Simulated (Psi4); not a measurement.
# CHClGaNO (SMILES O=C=[N][GaH][Cl]): a chain of runs

We compute a series of 15 runs (B3LYP-D3(BJ)/def2-SVP, UB3LYP-D3(BJ)/def2-SVP) of CHClGaNO and its partners. 

The results are computed with Psi4 1.11.

## Step 1: Starting point

CHClGaNO: 6 atoms, total charge 0, spin state singlet. As SMILES, `O=C=[N][GaH][Cl]`. Geometry: relaxed at PBE0-D4/def2-TZVP. This is one conformer, not always the lowest.

Bond lengths: O1–C2 1.163 Å, C2–N3 1.203 Å, N3–Ga4 1.824 Å, Ga4–Cl5 2.132 Å, Ga4–H6 1.540 Å. Angles: O1–C2–N3 176.4°, C2–N3–Ga4 142.4°, N3–Ga4–Cl5 115.2°, N3–Ga4–H6 121.8°, Cl5–Ga4–H6 123.0°.

## Step 2: A single-point energy at B3LYP-D3(BJ)/def2-SVP (density fitting) (run 1)

Input file chclgano.inp:

```
memory 1600 MB

molecule {
  O     -0.700200    -2.626600    -0.696700
  C     -0.691800    -1.486000    -0.467600
  N     -0.756800    -0.304700    -0.247900
  Ga     0.248500     1.124400     0.275700
  Cl     2.297400     0.694600     0.677800
  H     -0.354900     2.534400     0.412700
  symmetry c1
}

set globals {
  basis     def2-SVP
  reference rks
}

e, wfn = energy('b3lyp-d3bj', return_wfn=True)
print_variables()
```

Command:

```
$ psi4 -i chclgano.inp -o chclgano.out -n 1
```

chclgano.out, shortened:

```text
[...]
  Running in c1 symmetry.
[...]
  Nuclear repulsion =  378.168382856798132
[...]
  Multiplicity = 1
[...]
  Nalpha       = 35
  Nbeta        = 35
[...]
    Number of basis functions: 97
[...]
   @DF-RKS iter   1: -2551.46243165585292   -1.62884e+00   2.68503e-02 ADIIS/DIIS
[...]
   @DF-RKS iter  11: -2553.37867818051882   -1.60503e-08   5.09421e-07 DIIS
[...]
    Orbital Energies [Eh]
    ---------------------
    Doubly Occupied:
       1A   -372.577417     2A   -101.502153     3A    -45.959997
       4A    -40.726983     5A    -40.723243     6A    -40.722454
       7A    -19.185887     8A    -14.346157     9A    -10.328833
      10A     -9.456797    11A     -7.222757    12A     -7.217803
      13A     -7.216707    14A     -5.552152    15A     -3.842910
      16A     -3.835158    17A     -3.832247    18A     -1.101816
      19A     -0.935948    20A     -0.900061    21A     -0.891368
      22A     -0.888524    23A     -0.888257    24A     -0.882711
      25A     -0.805429    26A     -0.557518    27A     -0.502582
      28A     -0.469310    29A     -0.467513    30A     -0.424972
      31A     -0.372886    32A     -0.340097    33A     -0.326740
      34A     -0.311391    35A     -0.308407
[...]
  @DF-RKS Final Energy: -2553.37867818051882
   => Energetics <=
    Nuclear Repulsion Energy =            378.1683828567981323
    One-Electron Energy =               -4300.8018427333145155
    Two-Electron Energy =                1469.6833974993851371
    DFT Exchange-Correlation Energy =    -100.4197626794638154
    Empirical Dispersion Energy =          -0.0088531239235923
    VV10 Nonlocal Energy =                  0.0000000000000000
    Total Energy =                      -2553.3786781805188184
[...]
 Multipole Moments:
 ------------------------------------------------------------------------------------
     Multipole            Electronic (a.u.)      Nuclear  (a.u.)        Total (a.u.)
 ------------------------------------------------------------------------------------
 L = 1.  Multiply by 2.5417464519 to convert [e a0] to [Debye]
 Dipole X            :          0.9006110           -1.0890855           -0.1884745
 Dipole Y            :          4.7085442           -3.8438148            0.8647294
 Dipole Z            :          1.1514354           -1.0242108            0.1272246
 Magnitude           :                                                    0.8941284
[...]
```

It took 6.3 s on 1 thread of Intel Xeon 6975P-C (Granite Rapids), shared host; peak memory 0.52 GiB.

## Step 3: The distorted shape: the energy at B3LYP-D3(BJ)/def2-SVP (density fitting) (run 2)

Input file chclgano.inp:

```
memory 1600 mb

molecule molecule1 {
  0 1
  O     -0.74241292    -5.08538339    -1.20259525
  C     -0.72653922    -2.92996177    -0.76965899
  N     -0.84937142    -0.69762830    -0.35448616
  Ga     1.05037025     2.00297930     0.63497443
  Cl     4.34145680     1.31260377     1.28085637
  H     -0.08989049     4.66749314     0.89386691
  units bohr
  symmetry c1
}

set basis def2-SVP

result = energy("b3lyp-d3bj")
```

Command:

```
$ psi4 -i chclgano.inp -o chclgano.out -n 1
```

chclgano.out, shortened:

```text
[...]
  Running in c1 symmetry.
[...]
  Nuclear repulsion =  404.559027950134407
[...]
  Multiplicity = 1
[...]
  Nalpha       = 35
  Nbeta        = 35
[...]
    Number of basis functions: 97
[...]
   @DF-RKS iter   1: -2551.32800527892368   -9.62969e-01   2.73415e-02 ADIIS/DIIS
[...]
   @DF-RKS iter  11: -2553.32145764549159   -1.27216e-08   3.21337e-07 DIIS
[...]
    Orbital Energies [Eh]
    ---------------------
    Doubly Occupied:
       1A   -372.566802     2A   -101.518772     3A    -45.952943
       4A    -40.719669     5A    -40.715519     6A    -40.715003
       7A    -19.174894     8A    -14.332978     9A    -10.317235
      10A     -9.483053    11A     -7.248072    12A     -7.243452
      13A     -7.241777    14A     -5.548656    15A     -3.838072
      16A     -3.834908    17A     -3.827575    18A     -1.091823
      19A     -0.945636    20A     -0.925930    21A     -0.892115
      22A     -0.887550    23A     -0.883560    24A     -0.879217
      25A     -0.823719    26A     -0.550169    27A     -0.494500
      28A     -0.459709    29A     -0.458641    30A     -0.445164
      31A     -0.391287    32A     -0.381270    33A     -0.335998
      34A     -0.301844    35A     -0.298838
[...]
  @DF-RKS Final Energy: -2553.32145764549159
   => Energetics <=
    Nuclear Repulsion Energy =            404.5590279501344071
    One-Electron Energy =               -4353.2069696467733593
    Two-Electron Energy =                1495.8440604701859229
    DFT Exchange-Correlation Energy =    -100.5083069711868404
    Empirical Dispersion Energy =          -0.0092694478518274
    VV10 Nonlocal Energy =                  0.0000000000000000
    Total Energy =                      -2553.3214576454915914
[...]
 Multipole Moments:
 ------------------------------------------------------------------------------------
     Multipole            Electronic (a.u.)      Nuclear  (a.u.)        Total (a.u.)
 ------------------------------------------------------------------------------------
 L = 1.  Multiply by 2.5417464519 to convert [e a0] to [Debye]
 Dipole X            :          1.6109446           -1.2847231            0.3262215
 Dipole Y            :          4.6649174           -3.8027759            0.8621415
 Dipole Z            :          1.3118124           -1.0626047            0.2492077
 Magnitude           :                                                    0.9548890
[...]
```

It took 6.3 s on 1 thread of Intel Xeon 6975P-C (Granite Rapids), shared host; peak memory 0.53 GiB.

Runs 3 to 7 aren't shown in full; the table further down has their settings and results.

## Step 4: The distorted shape: the energy at B3LYP-D3(BJ)/def2-SVP (density fitting) (run 8)

Input file chclgano.xyz:

```xyz
6
CHClGaNO
O     -2.339350    -2.282754    -1.018386
C     -2.330950    -1.142154    -0.789286
N     -2.395950     0.039146    -0.569586
Ga    -1.390650     1.468246    -0.045986
Cl     2.297400     0.694600     0.677800
H     -1.994050     2.878246     0.091014
```

Input file job.py:

```python
import psi4

psi4.set_memory(1600000000)
psi4.set_num_threads(1)
psi4.set_output_file('run.log', False)

with open('chclgano.xyz') as f:
    atoms = ''.join(f.readlines()[2:])
molecule = psi4.geometry('0 1\n' + atoms + 'symmetry c1')

psi4.set_options({
    'basis': 'def2-SVP',
})

E, wfn = psi4.energy('b3lyp-d3(bj)', molecule=molecule, return_wfn=True)
print('E =', round(E, 9))
```

Command:

```
$ python job.py
```

run.log, shortened:

```text
[...]
  Running in c1 symmetry.
[...]
  Nuclear repulsion =  306.691043077306631
[...]
  Multiplicity = 1
[...]
  Nalpha       = 35
  Nbeta        = 35
[...]
    Number of basis functions: 97
[...]
   @DF-RKS iter   1: -2551.14537205390207   -1.74180e+00   2.65510e-02 ADIIS/DIIS
[...]
   @DF-RKS iter  13: -2553.24154582840674   -8.10423e-08   1.76370e-07 DIIS
[...]
    Orbital Energies [Eh]
    ---------------------
    Doubly Occupied:
       1A   -372.628102     2A   -101.422199     3A    -46.010137
       4A    -40.776348     5A    -40.774388     6A    -40.772428
       7A    -19.223880     8A    -14.390219     9A    -10.366914
      10A     -9.372572    11A     -7.141681    12A     -7.132174
      13A     -7.132171    14A     -5.600394    15A     -3.889631
      16A     -3.884470    17A     -3.879943    18A     -1.136721
      19A     -0.978558    20A     -0.938914    21A     -0.938187
      22A     -0.935020    23A     -0.934597    24A     -0.925686
      25A     -0.701530    26A     -0.596950    27A     -0.535400
      28A     -0.503982    29A     -0.502288    30A     -0.442537
      31A     -0.360820    32A     -0.352000    33A     -0.253561
      34A     -0.237205    35A     -0.237120
[...]
  @DF-RKS Final Energy: -2553.24154582840674
   => Energetics <=
    Nuclear Repulsion Energy =            306.6910430773066309
    One-Electron Energy =               -4157.0712490472033096
    Two-Electron Energy =                1397.4674396228206206
    DFT Exchange-Correlation Energy =    -100.3211760378419086
    Empirical Dispersion Energy =          -0.0076034434892051
    VV10 Nonlocal Energy =                  0.0000000000000000
    Total Energy =                      -2553.2415458284067427
[...]
 Multipole Moments:
 ------------------------------------------------------------------------------------
     Multipole            Electronic (a.u.)      Nuclear  (a.u.)        Total (a.u.)
 ------------------------------------------------------------------------------------
 L = 1.  Multiply by 2.5417464519 to convert [e a0] to [Debye]
 Dipole X            :         -2.3077317           -0.0456556           -2.3533872
 Dipole Y            :          5.0416496           -4.0626960            0.9789536
 Dipole Z            :          0.4541506           -0.8194359           -0.3652852
 Magnitude           :                                                    2.5749204
[...]
```

Standard output:

```text
E = -2553.241545828
```

Run time: 6.6 s. Hardware: 1 thread of Intel Xeon 6975P-C (Granite Rapids), shared host; peak memory 0.5 GiB.

Runs 9 to 14 aren't shown in full; the table further down has their settings and results.

(Part 1 of 2 ends here.)
